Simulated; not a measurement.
# C2H6AlN (SMILES CC#[N+][AlH3-]) at HF/STO-3G

What is the electronic atomisation energy of C2H6AlN at HF/STO-3G? 

Program for the calculation: unnamed code.

70 further runs of the same task are left out: 7 that didn't finish, 63 set aside as unsound or not needed.

### Step 1. The molecule

C2H6AlN: 10 atoms, total charge 0, spin state singlet. As SMILES, `CC#[N+][AlH3-]`. Geometry: relaxed at PBE0-D4/def2-TZVP.

Bond lengths: C1–C2 1.442 Å, C2–N3 1.143 Å, N3–Al4 2.024 Å, C1–H5 1.091 Å, C1–H6 1.091 Å, C1–H7 1.091 Å, Al4–H8 1.600 Å, Al4–H9 1.600 Å, Al4–H10 1.600 Å. Some angles: C1–C2–N3 180.0°, C2–N3–Al4 179.8°, C2–C1–H5 109.6°, C2–C1–H6 109.7°, C2–C1–H7 109.6°, N3–Al4–H8 99.2°, N3–Al4–H9 99.2°, N3–Al4–H10 99.2°, H5–C1–H6 109.3°, H5–C1–H7 109.3°.

### Step 2. A single-point energy at HF/STO-3G

File molecule.yaml:

```yaml
crystal:
  periodic: [false, false, false]
  atoms:
    - {symbol: C, position_ang: [-0.999500, 1.544300, -1.216600]}
    - {symbol: C, position_ang: [-0.344500, 0.533500, -0.424400]}
    - {symbol: N, position_ang: [0.175300, -0.267700, 0.204000]}
    - {symbol: Al, position_ang: [1.099600, -1.682300, 1.317900]}
    - {symbol: H, position_ang: [-1.498900, 2.258500, -0.560000]}
    - {symbol: H, position_ang: [-1.738400, 1.077100, -1.869700]}
    - {symbol: H, position_ang: [-0.261100, 2.069000, -1.825000]}
    - {symbol: H, position_ang: [0.538100, -2.991100, 0.588600]}
    - {symbol: H, position_ang: [0.491000, -1.317100, 2.752000]}
    - {symbol: H, position_ang: [2.621300, -1.275300, 1.036200]}
basis:
  gaussian:
    orbitals: STO-3G
output: {orbitals: {seedname: orbitals}}
hamiltonian:
  xc: hf
accuracy: high
```

The run is started by

```sh
$ dft run molecule.yaml --threads 1 --pin off --max-ram 3480MiB --events-out events.jsonl --progress --plain --runs-dir runs
```

Output:

```text
Warning: RAYON_NUM_THREADS=1 ignored (pool sized by the plan → 1); use --threads N
Functional definition: HF
  name "HF"
  exchange = exact_x
  correlation = 0
572 factors; integrals over basis functions are off by at most 2.6e-9 eV
mean field evaluation 1: about -10093.0637 eV, gradient 2.9e1 eV
mean field evaluation 2: about -10093.1221 eV, gradient 2.9e1 eV
mean field evaluation 4: about -10095.9018 eV, gradient 2.9e0 eV
mean field evaluation 8: about -10095.9393 eV, gradient 5.2e-2 eV
mean field -10095.93934733 eV, -371.0189277408 hartree, gradient 1.4e-8 eV, S^2 0.000000; 0 other end points of the search recorded, 0 dependent functions left out
reference -10095.93934733 eV, -371.0189277408 hartree; 19, 19 occupied and 11, 11 virtual orbitals, 572 factors
Total energy: -10095.93934733 eV, -371.0189277408 hartree
```

It took 0.25 s on 1 thread of Arm Neoverse V2, shared host.

### Step 3. The Al atom, same level

File molecule.yaml:

```yaml
crystal:
  periodic: [false, false, false]
  atoms:
    - {symbol: Al, position_ang: [0.000000, 0.000000, 0.000000]}
basis:
  gaussian: {orbitals: STO-3G}
hamiltonian: {xc: hf}
accuracy: high
magnetization: {spin_polarized: true, initial_magnetization: 1}
```

Run the same way, it converges to -238.85836 Eh (log not shown).

### Step 4. The C atom

File run.yaml:

```yaml
crystal:
  periodic: [false, false, false]
  atoms:
    - {symbol: C, position_ang: [0.000000, 0.000000, 0.000000]}
basis:
  gaussian: {orbitals: STO-3G}
magnetization: {spin_polarized: true, initial_magnetization: 2}
hamiltonian: {xc: hf}
accuracy: high
```

Run the same way, it converges to -37.19839 Eh (log not shown).

### Step 5. The H atom, same level

File job.yaml:

```yaml
crystal:
  periodic: [false, false, false]
  atoms:
    - {symbol: H, position_ang: [0.000000, 0.000000, 0.000000]}
basis:
  gaussian:
    orbitals: STO-3G
magnetization:
  spin_polarized: true
  initial_magnetization: 1
hamiltonian:
  xc: hf
accuracy: high
```

Run the same way, it converges to -0.46658 Eh (log not shown).

### Step 6. The N atom

File molecule.yaml:

```yaml
crystal:
  periodic: [false, false, false]
  atoms:
    - {symbol: N, position_ang: [0.000000, 0.000000, 0.000000]}
basis:
  gaussian: {orbitals: STO-3G}
total_charge: 0
magnetization: {spin_polarized: true, initial_magnetization: 3}
hamiltonian: {xc: hf}
accuracy: high
```

Run the same way, it converges to -53.71901 Eh (log not shown).

### Step 7. Results

Level: HF/STO-3G.

| quantity | value |
| --- | --- |
| molecule: total energy | -371.01893 Eh |
| molecule: HOMO energy | -7.55 eV |
| molecule: LUMO energy | 7.46 eV |
| molecule: HOMO–LUMO gap | 15.01 eV |
| Al atom: total energy | -238.85836 Eh |
| Al atom: ⟨S²⟩ | 0.750 |
| C atom: total energy | -37.19839 Eh |
| C atom: ⟨S²⟩ | 2.000 |
| H atom: total energy | -0.46658 Eh |
| H atom: ⟨S²⟩ | 0.750 |
| N atom: total energy | -53.71901 Eh |
| N atom: ⟨S²⟩ | 3.750 |
| electronic atomisation energy | 33.886 eV |

Taking the molecule apart into free atoms costs 33.89 eV (3269 kJ/mol), before zero-point energy and without spin-orbit coupling. Hartree–Fock lacks the correlation of the bonding pairs, which as a rule makes this value much too low; in minimal bases other errors can mask that. In a minimal basis such a difference can be off by several eV, whatever the method.
